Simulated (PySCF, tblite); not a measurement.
# C4H7BCl2S: geometry, infrared bands and NMR shifts

Aim: predict the infrared bands and NMR shifts of C4H7BCl2S (`C/C=C(\SC)B(Cl)Cl`).

Computed with tblite 0.8.0 and PySCF 2.14.0, with density-fitted response routines of our own, on a single molecule in the gas phase. Atoms are numbered from 0 throughout.

## 1. Starting geometry

15 atoms, charge 0, multiplicity 1; geometry from: force field or distance geometry start.

Bonds of the start (Å): C0–C1 1.47, C1–C2 1.31, C2–S3 1.77, S3–C4 1.78, C2–B5 1.57, B5–Cl6 1.84, B5–Cl7 1.85, C0–H8 1.12, C0–H9 1.12, C0–H10 1.12, C1–H11 1.11, C4–H12 1.14, C4–H13 1.14, C4–H14 1.08.

## 2. Geometry optimisation with GFN2-xTB

What the job is given:

```
{"job": {"kind": "relax", "xc": "GFN2-xTB", "basis": "xTB"}, "charge": 0, "multiplicity": 1}
C     -1.079100    -1.333800     0.086800
C      0.354100    -1.157500    -0.192500
C      1.019500    -0.024400    -0.203700
S      0.359700     1.598800     0.061000
C     -1.367100     1.725500     0.486500
B      2.550400    -0.120000    -0.534500
Cl     3.833200    -0.040600     0.787600
Cl     3.123400     0.440700    -2.203400
H     -1.334100    -2.364500    -0.264600
H     -1.333300    -1.341100     1.173900
H     -1.746200    -0.673000    -0.520200
H      0.926100    -2.092300    -0.377700
H     -1.574600     2.741200     0.969700
H     -1.985600     1.659900    -0.465800
H     -1.750800     0.989100     1.174800
```

Command:

```sh
OMP_NUM_THREADS=1 python probes_run.py task.json out
```

One launch serves the whole session: the jobs run in the order shown.

Log:

```text
step      E/eV     max force
  0    -699.38347    2.730
  1    -699.78191    2.038
  2    -700.01156    1.200
  3    -700.07392    0.939
  4    -700.12157    0.688
  5    -700.14772    0.423
  6    -700.16032    0.321
  7    -700.16818    0.161
  8    -700.17158    0.137
  9    -700.17472    0.127
 10    -700.17812    0.160
 11    -700.18169    0.180
 12    -700.18464    0.138
 13    -700.18698    0.134
 14    -700.18917    0.115
 15    -700.19158    0.141
 16    -700.19388    0.165
 17    -700.19565    0.119
 18    -700.19698    0.072
 19    -700.19820    0.089
 20    -700.19931    0.098
 21    -700.20015    0.086
 22    -700.20075    0.062
 23    -700.20122    0.061
 24    -700.20164    0.066
 25    -700.20207    0.077
 26    -700.20248    0.058
 27    -700.20286    0.048
 28    -700.20314    0.047
 29    -700.20334    0.046
 30    -700.20351    0.047
 31    -700.20375    0.046
 32    -700.20414    0.060
 33    -700.20467    0.077
 34    -700.20529    0.072
 35    -700.20599    0.086
 36    -700.20690    0.096
 37    -700.20809    0.085
 38    -700.20933    0.084
 39    -700.21026    0.066
 40    -700.21086    0.058
 41    -700.21138    0.053
 42    -700.21191    0.067
 43    -700.21243    0.078
 44    -700.21295    0.083
 45    -700.21376    0.094
 46    -700.21585    0.169
 47    -700.21975    0.283
 48    -700.22563    0.389
 49    -700.23134    0.359
 50    -700.22511    0.517
 51    -700.25030    0.322
 52    -700.25718    0.262
 53    -700.28373    0.436
 54    -700.27668    0.880
 55    -700.31854    0.408
 56    -700.33453    0.297
 57    -700.36004    0.644
 58    -700.38134    0.278
 59    -700.41010    0.392
 60    -700.43540    0.514
 61    -700.45155    0.409
 62    -700.46349    0.247
 63    -700.47343    0.193
 64    -700.47968    0.209
 65    -700.48439    0.225
 66    -700.48796    0.195
 67    -700.49014    0.133
 68    -700.49166    0.092
 69    -700.49299    0.108
 70    -700.49489    0.122
 71    -700.49647    0.153
 72    -700.49767    0.110
 73    -700.49877    0.092
 74    -700.49990    0.073
 75    -700.50061    0.064
 76    -700.50117    0.067
 77    -700.50179    0.070
 78    -700.50251    0.077
 79    -700.50314    0.071
 80    -700.50361    0.059
 81    -700.50399    0.058
 82    -700.50446    0.041
 83    -700.50487    0.042
 84    -700.50517    0.045
 85    -700.50541    0.044
 86    -700.50572    0.042
 87    -700.50620    0.066
 88    -700.50691    0.069
 89    -700.50764    0.075
 90    -700.50823    0.060
 91    -700.50885    0.065
 92    -700.50973    0.092
 93    -700.51083    0.092
 94    -700.51173    0.059
 95    -700.51216    0.035
 96    -700.51235    0.036
 97    -700.51249    0.040
 98    -700.51265    0.030
 99    -700.51281    0.028
100    -700.51292    0.023
101    -700.51299    0.023
102    -700.51309    0.027
103    -700.51319    0.025
104    -700.51330    0.025
105    -700.51342    0.025
106    -700.51355    0.030
107    -700.51370    0.032
108    -700.51387    0.041
109    -700.51410    0.049
110    -700.51440    0.053
111    -700.51479    0.070
112    -700.51530    0.082
113    -700.51610    0.095
114    -700.51651    0.158
115    -700.51771    0.132
116    -700.51851    0.107
117    -700.51964    0.074
118    -700.52009    0.041
119    -700.52024    0.056
120    -700.52041    0.036
121    -700.52058    0.024
122    -700.52070    0.020
123    -700.52080    0.028
124    -700.52089    0.034
125    -700.52100    0.038
126    -700.52111    0.030
127    -700.52121    0.020
128    -700.52129    0.014
129    -700.52133    0.020
130    -700.52136    0.018
131    -700.52140    0.017
132    -700.52154    0.019
133    -700.52165    0.030
134    -700.52184    0.039
135    -700.52210    0.049
136    -700.52247    0.066
137    -700.52298    0.071
138    -700.52357    0.083
139    -700.52369    0.100
140    -700.52458    0.066
141    -700.52500    0.052
142    -700.52550    0.050
143    -700.52578    0.034
144    -700.52599    0.030
145    -700.52613    0.026
146    -700.52635    0.037
147    -700.52654    0.043
148    -700.52673    0.039
149    -700.52694    0.030
150    -700.52721    0.037
151    -700.52755    0.068
152    -700.52786    0.088
153    -700.52827    0.084
154    -700.52877    0.065
155    -700.52926    0.053
156    -700.52975    0.061
157    -700.53021    0.090
158    -700.53067    0.102
159    -700.53123    0.093
160    -700.53191    0.099
161    -700.53276    0.105
162    -700.53371    0.116
163    -700.53441    0.079
164    -700.53420    0.236
165    -700.53600    0.074
166    -700.53669    0.065
167    -700.53841    0.211
168    -700.54002    0.066
169    -700.54163    0.074
170    -700.54023    0.428
171    -700.54475    0.069
172    -700.54639    0.049
173    -700.54110    0.524
174    -700.54846    0.042
175    -700.54974    0.052
176    -700.54847    0.460
177    -700.55258    0.038
178    -700.55405    0.074
179    -700.55213    0.479
180    -700.55695    0.082
181    -700.55853    0.087
182    -700.55878    0.448
183    -700.56264    0.069
184    -700.56466    0.100
185    -700.56507    0.439
186    -700.56937    0.081
187    -700.57142    0.116
188    -700.57165    0.385
189    -700.57630    0.061
190    -700.57852    0.075
191    -700.57855    0.353
192    -700.58332    0.109
193    -700.58549    0.103
194    -700.58340    0.434
195    -700.58984    0.102
196    -700.59192    0.138
197    -700.58859    0.390
198    -700.59590    0.079
199    -700.59753    0.176
200    -700.59716    0.331
201    -700.60152    0.083
202    -700.60209    0.127
203    -700.60466    0.120
204    -700.60589    0.119
205    -700.60720    0.116
206    -700.60875    0.112
207    -700.60947    0.102
208    -700.61013    0.094
209    -700.61085    0.042
210    -700.61107    0.043
211    -700.61134    0.047
212    -700.61168    0.046
213    -700.61202    0.051
214    -700.61228    0.078
215    -700.61258    0.061
216    -700.61284    0.035
217    -700.61312    0.044
218    -700.61330    0.043
219    -700.61357    0.034
220    -700.61377    0.030
221    -700.61392    0.033
222    -700.61408    0.031
223    -700.61425    0.030
224    -700.61445    0.040
225    -700.61468    0.048
226    -700.61499    0.048
227    -700.61537    0.041
228    -700.61585    0.038
229    -700.61595    0.078
230    -700.61636    0.037
231    -700.61646    0.029
232    -700.61658    0.017
233    -700.61661    0.013
234    -700.61664    0.008
```

The steps of the relaxation: (not every step is listed)

```
step  energy from step 0 (eV)  largest force (eV/Å)
   0                   0.0000                2.7297
   1                  -0.3984                2.0384
   2                  -0.6281                1.2002
   3                  -0.6905                0.9395
   4                  -0.7381                0.6879
   5                  -0.7643                0.4229
   6                  -0.7768                0.3211
   7                  -0.7847                0.1607
   8                  -0.7881                0.1365
  30                  -0.8200                0.0472
  52                  -0.8737                0.2616
  74                  -1.1164                0.0732
  96                  -1.1289                0.0356
 118                  -1.1366                0.0410
 140                  -1.1411                0.0661
 162                  -1.1502                0.1163
 184                  -1.1812                0.0999
 206                  -1.2253                0.1125
 228                  -1.2324                0.0380
 229                  -1.2325                0.0781
 230                  -1.2329                0.0369
 231                  -1.2330                0.0288
 232                  -1.2331                0.0175
 233                  -1.2331                0.0130
 234                  -1.2332                0.0076
```

Close pairs (by a distance rule), those that changed most:

```
  bond  before (Å)  after (Å)  change (Å)
B5–Cl7       1.851      1.721      -0.130
B5–Cl6       1.844      1.728      -0.116
C4–H12       1.144      1.085      -0.059
C4–H13       1.137      1.085      -0.052
 S3–C4       1.783      1.819      +0.036
 C1–C2       1.314      1.348      +0.034
C0–H10       1.118      1.088      -0.031
C1–H11       1.111      1.083      -0.029
```

The end geometry stands in the next job.

## 3. Infrared spectrum with GFN2-xTB

What the job is given:

```
{"job": {"kind": "ir", "xc": "GFN2-xTB", "basis": "xTB"}, "charge": 0, "multiplicity": 1}
C     -1.253295    -2.067771    -0.295410
C      0.082730    -1.491112    -0.018238
C      0.434870    -0.198713    -0.166359
S     -0.804479     0.945813    -0.765055
C     -0.518631     2.394925     0.296249
B      1.899338     0.270128     0.028214
Cl     2.964664    -0.653801     1.026886
Cl     2.559387     1.641308    -0.776482
H     -1.249770    -2.547620    -1.274509
H     -1.497335    -2.828016     0.443780
H     -2.013704    -1.290369    -0.305578
H      0.846319    -2.189695     0.300012
H     -1.396839     3.022141     0.181779
H     -0.424783     2.067833     1.326674
H      0.367115     2.932939    -0.023877
```

Log:

```text
mode    cm-1     km/mol
  1      28.6      3.29
  2      40.8      2.01
  3      97.3      3.71
  4     108.2      0.56
  5     116.9      0.40
  6     159.2      2.17
  7     192.5      1.08
  8     216.5      0.99
  9     249.7      3.29
 10     307.4      1.60
 11     357.8      8.26
 12     391.4      1.66
 13     516.6     17.17
 14     542.6      4.39
 15     716.3     44.74
 16     727.7      7.40
 17     761.2     62.26
 18     794.9     16.82
 19     939.7      3.16
 20     953.8      7.87
 21     970.0     88.12
 22    1013.0      3.66
 23    1112.8    105.91
 24    1128.3     22.82
 25    1272.5     19.01
 26    1312.3      2.75
 27    1388.3     20.45
 28    1442.4      7.69
 29    1445.5     18.86
 30    1448.6     13.25
 31    1458.3     10.58
 32    1589.4    180.56
 33    2994.1      5.94
 34    3027.2     10.79
 35    3038.7      4.45
 36    3039.9      3.32
 37    3050.8      7.10
 38    3053.0     31.51
 39    3059.9      4.43
```

Which atoms move in the most intense modes:

```
cm⁻¹  km/mol                                atoms
 716    44.7            B5 44 %, C2 26 %, S3 10 %
 761    62.3                    B5 64 %, H11 10 %
 970    88.1  H9 19 %, C0 16 %, C2 14 %, H10 14 %
1113   105.9            C2 38 %, B5 34 %, C0 11 %
1128    22.8  C1 36 %, H10 25 %, C0 20 %, C2 11 %
1388    20.4  H8 29 %, H9 26 %, H10 24 %, C0 19 %
1589   180.6                     C1 54 %, C2 37 %
3053    31.5                   H11 63 %, H10 25 %
```

## 4. Nuclear shieldings: PBE0/pcSseg-1

The job, as its differences from that of step 3:

```diff
@@ -1,2 +1,2 @@
-{"job": {"kind": "ir", "xc": "GFN2-xTB", "basis": "xTB"}, "charge": 0, "multiplicity": 1}
+{"job": {"kind": "nmr", "xc": "PBE0", "basis": "pcSseg-1"}, "charge": 0, "multiplicity": 1}
 C     -1.253295    -2.067771    -0.295410
```

With the program's defaults for keys left out, this is: GIAO PBE0/pcSseg-1 NMR shielding, non-relativistic, gas phase.

Log:

```text
coarse grid: 14648 points
cycle   1  E = -1499.3259308046  dE =  9.555e-01  |g| = 3.542e-01  |ddm| = 3.634e+00
cycle   2  E = -1499.3255057994  dE =  4.250e-04  |g| = 3.750e-01  |ddm| = 6.883e-01
cycle   3  E = -1499.3596984128  dE = -3.419e-02  |g| = 7.550e-02  |ddm| = 3.650e-01
cycle   4  E = -1499.3608456584  dE = -1.147e-03  |g| = 4.271e-02  |ddm| = 1.163e-01
cycle   5  E = -1499.3612969881  dE = -4.513e-04  |g| = 8.450e-03  |ddm| = 4.252e-02
cycle   6  E = -1499.3613140762  dE = -1.709e-05  |g| = 1.870e-03  |ddm| = 9.650e-03
cycle   7  E = -1499.3613148578  dE = -7.816e-07  |g| = 6.589e-04  |ddm| = 2.008e-03
final grid: 128888 points
cycle   8  E = -1499.4062966152  dE = -3.517e-05  |g| = 9.257e-03  |ddm| = 2.818e-02
cycle   9  E = -1499.4062849306  dE =  1.168e-05  |g| = 1.109e-02  |ddm| = 1.950e-02
cycle  10  E = -1499.4063167510  dE = -3.182e-05  |g| = 1.194e-03  |ddm| = 1.267e-02
cycle  11  E = -1499.4063170552  dE = -3.043e-07  |g| = 3.429e-04  |ddm| = 1.796e-03
cycle  12  E = -1499.4063170851  dE = -2.981e-08  |g| = 7.886e-05  |ddm| = 3.969e-04
cycle  13  E = -1499.4063170863  dE = -1.272e-09  |g| = 3.509e-05  |ddm| = 1.018e-04
cycle  14  E = -1499.4063170866  dE = -3.033e-10  |g| = 1.177e-05  |ddm| = 4.107e-05
converged SCF energy = -1499.4063170866

GIAO shielding tensors (ppm)
atom      isotropic    diamagn.    paramagn.     s11        s22        s33       span
  0 C      165.659     248.720     -83.061    147.474    166.509    182.994     35.521
  1 C       23.103     255.420    -232.317    -94.492      8.918    154.882    249.375
  2 C       35.655     261.437    -225.783    -54.377     29.173    132.168    186.545
  3 S      515.526    1057.907    -542.380    324.340    515.182    707.058    382.717
  4 C      164.259     251.948     -87.688    145.622    160.192    186.964     41.341
  5 B       49.024     190.788    -141.765     26.224     35.656     85.192     58.968
  6 Cl     711.449    1147.825    -436.376    437.307    778.547    918.492    481.185
  7 Cl     688.728    1147.708    -458.980    435.054    720.291    910.838    475.785
  8 H       29.861      28.027       1.834     25.871     27.025     36.686     10.815
  9 H       29.686      28.068       1.618     25.254     27.420     36.382     11.128
 10 H       28.339      30.479      -2.140     22.847     30.032     32.138      9.291
 11 H       24.157      32.690      -8.533     20.554     21.785     30.133      9.579
 12 H       29.707      29.309       0.398     24.299     26.736     38.085     13.786
 13 H       30.062      30.900      -0.838     25.727     27.748     36.712     10.985
 14 H       28.471      30.415      -1.943     22.068     29.871     33.476     11.408
```

It took 82 s on 1 thread of Arm Neoverse N1, shared host; peak memory 0.84 GiB.

The references, computed at this level on geometries of the same kind, shield at (ppm): 1H TMS 31.72, 13C TMS 186.9, 11B BF3·OEt2 100.1, 33S CS2 504, 35Cl HCl 950. Their shielding less the atom's gives the shift. The references are single molecules in the gas phase. Atoms listed in one row are averaged.

```
        atoms                              environment  σ (ppm)  δ (ppm)  δ scaled to CDCl3
           C1                                alkene CH     23.1    163.8              158.0
           C2          fully substituted alkene carbon     35.7    151.3              141.3
           C4                methyl carbon bonded to S    164.3     22.7               15.8
           C0                    allylic methyl carbon    165.7     21.3               18.8
          H11                 hydrogen on an alkene CH    24.16     7.56               7.23
  H8, H9, H10     hydrogen on an allylic methyl carbon    29.29     2.42               2.39
H12, H13, H14  hydrogen on a methyl carbon bonded to S    29.41     2.30               2.28
           S3                           sulfide sulfur      516      -12                  –
           B5                  boron bonded to C, 2 Cl     49.0     51.0                  –
     Cl6, Cl7                     chlorine bonded to B      700      250                  –
```

The scaled column applies a straight-line fit of computed shieldings to shifts measured in CDCl3, with any fitted terms for Cl, Br or S neighbours (root-mean-square error 0.16 ppm for H, 1.9 ppm for C).

Charges from the same density, by scheme (e):

```
   atoms  Mulliken    IAO  Hirshfeld  ESP fit
      C0     -0.21  -0.44      -0.12    -0.33
      C1     -0.15  -0.07      -0.01     0.07
      C2     -0.49  -0.27      -0.11    -0.10
      S3      0.02   0.12       0.02    -0.12
      C4     -0.40  -0.51      -0.13    -0.48
      B5      0.57   0.11       0.14     0.17
Cl6, Cl7     -0.18  -0.04      -0.05    -0.10
```

Mayer bond orders: C0–C1 1.09, C1–C2 1.78, C2–S3 1.06, S3–C4 0.99, C2–B5 0.95, B5–Cl6 1.14, B5–Cl7 1.15.

Orbitals, density, ELF and potential are computed afterwards from the orbital file.

Frontier orbitals at PBE0/pcSseg-1, with the share of their density that lies nearest to each atom:

```
orbital  energy (eV)                   lies on
   HOMO        -6.47  S3 64 %; C1 11 %; C2 6 %
   LUMO        -1.95  B5 37 %; C1 23 %; C2 9 %
```

ELF in a plane through or near 9 of the atoms.

Ten even steps from '0' (0.00) to '9' (1.00):
```
0000000000000000000000000000
0000000000000000000000000000
0000000000000000000000000000
0000000000000000000000000000
0000001440000000000000000000
0000169996015750059610000000
0000169997148981299930000000
0000015844678981399843210000
0000478822866751055547520000
0000799984336764478356420000
0000257620026218565521100000
0000000001169746648710000000
0000014665401761399970000000
0000136766512541048960000000
0000025652158876300000000000
0000001200168888630000000000
0000000000278887420000000000
0000000000145543100000000000
0000000000001100000000000000
0000000000000000000000000000
```
The map spans 11.3 Å across and 11.4 Å up, centred on the molecule. Atoms in the plane (x, y in Å): C0 (2.3, 0.7), C1 (1.4, -0.5), C2 (0.1, -0.5), C4 (-2.2, 1.1), B5 (-0.7, -1.8), H10 (1.8, 1.6), H11 (1.9, -1.4), H12 (-2.6, 2.1), H14 (-2.9, 0.4).

On the surface of density 0.002 e/bohr³ the electrostatic potential runs from -0.93 V near S3 to 0.97 V near B5.

## 5. What came out

```
                                                                quantity                         value
                               strongest single infrared mode (GFN2-xTB)         1589 cm⁻¹, 181 km/mol
                                            zero-point energy (GFN2-xTB)                 64.4 kcal/mol
                                  13C shifts against TMS (PBE0/pcSseg-1)  163.8, 151.3, 22.7, 21.3 ppm
  1H shifts against TMS (PBE0/pcSseg-1, means over atoms taken as alike)          7.56, 2.42, 2.30 ppm
                                  33S shifts against CS2 (PBE0/pcSseg-1)                       -12 ppm
                             11B shifts against BF3·OEt2 (PBE0/pcSseg-1)                      51.0 ppm
35Cl shifts against HCl (PBE0/pcSseg-1, means over atoms taken as alike)                       250 ppm
                                   surface potential, least and greatest            -0.93 V and 0.97 V
```

**Reading.** Over 234 steps the energy fell by 1.233 eV; of the close pairs, B5–Cl7 changed most, 1.851 to 1.721 Å. No mode is imaginary among the 39: a minimum at this level. The strongest single mode, at 1589 cm⁻¹, moves mainly C1 and C2. GFN2-xTB is a fitted tight-binding method: band positions and strengths are rough. Its intensities can rank the bands wrongly. The most deshielded hydrogen is H11 (hydrogen on an alkene CH), at 7.56 ppm: attached to an sp2 carbon and in the plane of the double bond. At PBE0/pcSseg-1: The widest tensor belongs to Cl6, Cl7: span 478 ppm, with a paramagnetic part of -448 ppm. By nearest atom (PBE0/pcSseg-1), the HOMO sits on S3 64 %; C1 11 % and the LUMO on B5 37 %; C1 23 %.
